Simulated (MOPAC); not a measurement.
# PM7 run of C2H7BO2 (SMILES COB(C)O)

Aim: the adiabatic ionisation energy of C2H7BO2 at PM7, from 2 runs. 

The results are computed with MOPAC 23.2.5.

6 further runs of the same task are left out: 6 set aside as unsound or not needed.

## (1) The structure to begin with

C2H7BO2 has 12 atoms, charge 0, and is taken as a singlet. SMILES: `COB(C)O`. All atoms were displaced at random from a relaxed shape. The run starts from this shape.

Bond lengths: C1–O2 1.411 Å, O2–B3 1.372 Å, B3–C4 1.565 Å, B3–O5 1.368 Å, C1–H6 1.098 Å, C1–H7 1.044 Å, C1–H8 1.092 Å, C4–H9 1.088 Å, C4–H10 1.104 Å, C4–H11 1.110 Å, O5–H12 0.960 Å. Some angles: C1–O2–B3 121.1°, O2–B3–C4 123.5°, O2–B3–O5 117.1°, C4–B3–O5 119.4°, O2–C1–H6 110.0°, O2–C1–H7 113.6°, O2–C1–H8 107.1°, B3–C4–H9 110.8°, B3–C4–H10 111.2°, B3–C4–H11 111.3°.

## (2) A structure relaxation at PM7

File input.mop:

```
PM7 GNORM=0.01 DISP BONDS CYCLES=300 GRADIENTS AUX(PRECISION=9) THREADS=1
C2H7BO2 optimise
COB(C)O
C     -0.399495     1.076790     1.236793
O     -0.273529     1.101608    -0.168415
B      0.070570    -0.026745    -0.868760
C      0.397666    -1.398445    -0.190739
O      0.141299     0.083168    -2.230816
H      0.594176     1.022179     1.701172
H     -0.985850     0.288325     1.589548
H     -0.834249     2.032376     1.536885
H     -0.478248    -1.798813     0.315463
H      0.714544    -2.147161    -0.937048
H      1.199836    -1.291613     0.569351
H     -0.065356     0.973528    -2.523415
```

Command:

```console
$ mopac input.mop
```

input.out:

```text
MOPAC v23.2.5
PM7 CALCULATION RESULTS
[...]
 *  GNORM      - EXIT WHEN GRADIENT NORM DROPS BELOW 0.010
[...]
           Empirical Formula: C2 H7 O2 B  =    12 atoms
      MOLECULAR POINT GROUP   :   C1
[...]
 CYCLE:     1 TIME:   0.000 TIME LEFT:  2.00D  GRAD.:    77.212 HEAT: -151.4549
[...]
 CYCLE:   118 TIME:   0.008 TIME LEFT:  2.00D  GRAD.:     0.018 HEAT: -154.7495
[...]
     SCF FIELD WAS ACHIEVED
[...]
                              SUM =       -154.74951 KCAL/MOL = FINAL HEAT OF FORMATION
          TOTAL ENERGY            =       -989.94403 EV
          ELECTRONIC ENERGY       =      -3214.63496 EV
          CORE-CORE REPULSION     =       2224.69093 EV
          COSMO AREA              =        117.53 SQUARE ANGSTROMS
          COSMO VOLUME            =        102.81 CUBIC ANGSTROMS
          GRADIENT NORM           =          0.01844          =       0.00532 PER ATOM
          IONIZATION POTENTIAL    =         10.769509 EV
          HOMO LUMO ENERGIES (EV) =        -10.770  0.292
          NO. OF FILLED LEVELS    =         15
          MOLECULAR WEIGHT        =         73.8861         POINT GROUP:  Cs
[...]
                             CARTESIAN COORDINATES
   1    C       -0.405393053     1.119632775     1.250562275
   2    O       -0.309069930     1.131532819    -0.147848192
   3    B        0.076707240    -0.038776921    -0.836429757
   4    C        0.434806714    -1.451901956    -0.207094161
   5    O        0.140446480     0.087585844    -2.223687307
   6    H        0.570791699     0.919158909     1.708894738
   7    H       -1.148460717     0.387444488     1.589175549
   8    H       -0.738020662     2.137773950     1.503524350
   9    H       -0.432357048    -1.870832862     0.311150019
  10    H        0.735807836    -2.150452338    -0.995642268
  11    H        1.257743266    -1.360568152     0.506804741
  12    H       -0.083603219     0.955513231    -2.579249163
[...]
              NET ATOMIC CHARGES AND DIPOLE CONTRIBUTIONS
  ATOM NO.   TYPE          CHARGE      No. of ELECS.   s-Pop       p-Pop
    1          C          -0.142048        4.1420     1.07755     3.06449
    2          O          -0.441679        6.4417     1.81303     4.62864
    3          B           0.457298        2.5427     0.70872     1.83398
    4          C          -0.515051        4.5151     1.05117     3.46389
    5          O          -0.524394        6.5244     1.77778     4.74662
    6          H           0.121760        0.8782     0.87824
    7          H           0.121698        0.8783     0.87830
    8          H           0.136686        0.8633     0.86331
    9          H           0.148290        0.8517     0.85171
   10          H           0.158803        0.8412     0.84120
   11          H           0.147171        0.8528     0.85283
   12          H           0.331465        0.6685     0.66853
 DIPOLE           X         Y         Z       TOTAL
 POINT-CHG.    -0.141    -0.124     2.366     2.373
 HYBRID        -0.116     0.510    -0.455     0.693
 SUM           -0.257     0.386     1.911     1.966
[...]
 * JOB ENDED NORMALLY *
[...]
```

It took 0.32 s on 1 thread of Arm Neoverse N1, shared host.

Step by step:

```
step  energy from the first frame kept (eV)  largest force (eV/Å)
   0                                 0.0000                1.8983
   5                                -0.1279                0.6022
  10                                -0.1373                0.0956
  15                                -0.1410                0.0458
  20                                -0.1419                0.0163
  25                                -0.1420                0.0045
  30                                -0.1421                0.0119
  35                                -0.1423                0.0176
  40                                -0.1426                0.0177
  45                                -0.1427                0.0058
  50                                -0.1428                0.0052
  55                                -0.1428                0.0055
  60                                -0.1428                0.0013
  65                                -0.1428                0.0039
  70                                -0.1428                0.0024
  75                                -0.1428                0.0048
  80                                -0.1428                0.0066
  85                                -0.1429                0.0018
  90                                -0.1429                0.0015
  95                                -0.1429                0.0012
 100                                -0.1429                0.0025
 105                                -0.1429                0.0009
 110                                -0.1429                0.0004
 115                                -0.1429                0.0005
 117                                -0.1429                0.0004
```

After the run. Bond lengths: C1–O2 1.402 Å, O2–B3 1.412 Å, B3–C4 1.588 Å, B3–O5 1.394 Å, C1–H6 1.097 Å, C1–H7 1.097 Å, C1–H8 1.101 Å, C4–H9 1.094 Å, C4–H10 1.096 Å, C4–H11 1.093 Å, O5–H12 0.964 Å. Some angles: C1–O2–B3 119.9°, O2–B3–C4 127.3°, O2–B3–O5 115.0°, C4–B3–O5 117.7°, O2–C1–H6 110.9°, O2–C1–H7 111.1°, O2–C1–H8 104.0°, B3–C4–H9 110.5°, B3–C4–H10 110.1°, B3–C4–H11 110.7°.

## (3) The doublet cation: a geometry optimisation at PM7

File input.mop:

```
CYCLES=300 CHARGE=1 DOUBLET DISP GNORM=0.05 PM7 AUX(PRECISION=6) THREADS=1
C2H7BO2

C -0.405393 1 1.119633 1 1.250562 1
O -0.309070 1 1.131533 1 -0.147848 1
B 0.076707 1 -0.038777 1 -0.836430 1
C 0.434807 1 -1.451902 1 -0.207094 1
O 0.140446 1 0.087586 1 -2.223687 1
H 0.570792 1 0.919159 1 1.708895 1
H -1.148461 1 0.387444 1 1.589176 1
H -0.738021 1 2.137774 1 1.503524 1
H -0.432357 1 -1.870833 1 0.311150 1
H 0.735808 1 -2.150452 1 -0.995642 1
H 1.257743 1 -1.360568 1 0.506805 1
H -0.083603 1 0.955513 1 -2.579249 1
```

Command:

```console
$ mopac input.mop
```

input.out:

```text
MOPAC v23.2.5
PM7 CALCULATION RESULTS
[...]
 *  GNORM      - EXIT WHEN GRADIENT NORM DROPS BELOW 0.050
[...]
           Empirical Formula: C2 H7 O2 B  =    12 atoms
      MOLECULAR POINT GROUP   :   Cs
[...]
 CYCLE:     1 TIME:   0.023 TIME LEFT:  2.00D  GRAD.:   165.967 HEAT:  81.92369
[...]
 CYCLE:   133 TIME:   0.000 TIME LEFT:  2.00D  GRAD.:     0.043 HEAT:  65.55587
[...]
     SCF FIELD WAS ACHIEVED
[...]
                              SUM =         65.55587 KCAL/MOL = FINAL HEAT OF FORMATION
          TOTAL ENERGY            =       -980.38996 EV
          ELECTRONIC ENERGY       =      -3197.98990 EV
          CORE-CORE REPULSION     =       2217.59994 EV
          COSMO AREA              =        118.30 SQUARE ANGSTROMS
          COSMO VOLUME            =        102.25 CUBIC ANGSTROMS
          GRADIENT NORM           =          0.04259          =       0.01230 PER ATOM
          IONIZATION POTENTIAL    =         16.460780 EV
          ALPHA SOMO LUMO (EV)    =        -16.611 -5.440
          BETA  SOMO LUMO (EV)    =        -16.461 -8.141
          NO. OF ALPHA ELECTRONS  =         15
          NO. OF BETA  ELECTRONS  =         14
          MOLECULAR WEIGHT        =         73.8861         POINT GROUP:  C1
[...]
                             CARTESIAN COORDINATES
   1    C       -0.592059254     1.324176091     1.015988741
   2    O        0.427640905     0.935584441     0.216576149
   3    B        0.132773667    -0.162706990    -0.832976449
   4    C        0.644971262    -1.535942217    -0.313405411
   5    O       -0.416165613     0.133155650    -1.981051414
   6    H       -0.295712302     1.073814940     2.079960445
   7    H       -1.603211884     0.957338666     0.785466928
   8    H       -0.543912107     2.454023339     1.050557341
   9    H       -0.179741187    -2.272774426    -0.273293718
  10    H        1.378598998    -1.951734582    -1.035103644
  11    H        1.131493385    -1.526937175     0.669275233
  12    H       -0.707901106     0.873327077    -2.485411103
[...]
              NET ATOMIC CHARGES AND DIPOLE CONTRIBUTIONS
  ATOM NO.   TYPE          CHARGE      No. of ELECS.   s-Pop       p-Pop
    1          C          -0.287169        4.2872     1.10573     3.18144
    2          O           0.033889        5.9661     1.86885     4.09726
    3          B           0.648088        2.3519     0.72887     1.62304
    4          C          -0.541723        4.5417     1.05706     3.48466
    5          O          -0.551074        6.5511     1.65898     4.89210
    6          H           0.254987        0.7450     0.74501
    7          H           0.189877        0.8101     0.81012
    8          H           0.251171        0.7488     0.74883
    9          H           0.202062        0.7979     0.79794
   10          H           0.209164        0.7908     0.79084
   11          H           0.176391        0.8236     0.82361
   12          H           0.414339        0.5857     0.58566
 DIPOLE           X         Y         Z       TOTAL
 POINT-CHG.    -1.090     2.084     2.767     3.631
 HYBRID        -0.133     0.721    -0.579     0.934
 SUM           -1.223     2.805     2.188     3.761
[...]
                    (S**2)  =    0.757719
[...]
 * JOB ENDED NORMALLY *
[...]
```

Wall time 0.57 s (1 thread of Arm Neoverse N1, shared host).

Step by step:

```
step  energy from the first frame kept (eV)  largest force (eV/Å)
   0                                 0.0000                4.8857
   6                                -0.4972                0.6720
  12                                -0.5197                0.0540
  18                                -0.5237                0.0483
  24                                -0.5390                0.3846
  30                                -0.5724                0.1875
  36                                -0.6427                0.1288
  42                                -0.6537                0.0788
  48                                -0.6572                0.1013
  54                                -0.6680                0.1279
  60                                -0.6927                0.1985
  66                                -0.7038                0.1066
  72                                -0.7079                0.0394
  78                                -0.7084                0.0199
  84                                -0.7086                0.0072
  90                                -0.7086                0.0062
  96                                -0.7088                0.0059
 102                                -0.7089                0.0667
 108                                -0.7092                0.0225
 114                                -0.7093                0.0339
 120                                -0.7096                0.0127
 126                                -0.7098                0.0108
 132                                -0.7098                0.0011
```

After the run. Bond lengths: C1–O2 1.353 Å, O2–B3 1.547 Å, B3–C4 1.555 Å, B3–O5 1.307 Å, C1–H6 1.132 Å, C1–H7 1.100 Å, C1–H8 1.131 Å, C4–H9 1.107 Å, C4–H10 1.110 Å, C4–H11 1.097 Å, O5–H12 0.942 Å. Some angles: C1–O2–B3 117.5°, O2–B3–C4 109.7°, O2–B3–O5 121.0°, C4–B3–O5 129.2°, O2–C1–H6 107.1°, O2–C1–H7 118.2°, O2–C1–H8 105.8°, B3–C4–H9 110.8°, B3–C4–H10 109.3°, B3–C4–H11 116.0°.

## (4) Results

At PM7:

| quantity | value |
| --- | --- |
| run 1, PM7: total energy at the end | -36.37977 Eh |
| run 1, PM7: dipole moment | 1.97 D |
| run 1, PM7: HOMO energy | -10.77 eV |
| run 1, PM7: LUMO energy | 0.29 eV |
| run 1, PM7: HOMO–LUMO gap | 11.06 eV |
| run 1, PM7: dispersion energy | -2.49 kJ/mol |
| run 1, PM7: heat of formation | -154.7 kcal/mol |
| doublet cation: total energy at the end | -36.02867 Eh |
| doublet cation: HOMO energy (over α and β) | -16.46 eV |
| doublet cation: LUMO energy (over α and β) | -8.14 eV |
| doublet cation: dispersion energy | -2.56 kJ/mol |
| doublet cation: heat of formation | 65.6 kcal/mol |
| doublet cation: ⟨S²⟩ | 0.758 |
| adiabatic ionisation energy (to the doublet cation, no zero-point term) | 9.553 eV |

In words: The adiabatic ionisation energy (to the doublet cation, no zero-point term) is 9.55 eV (220 kcal/mol). The optimisation (run 1, PM7) took 117 steps and changed the energy by -0.143 eV. The optimisation (doublet cation) took 132 steps and changed the energy by -0.710 eV.
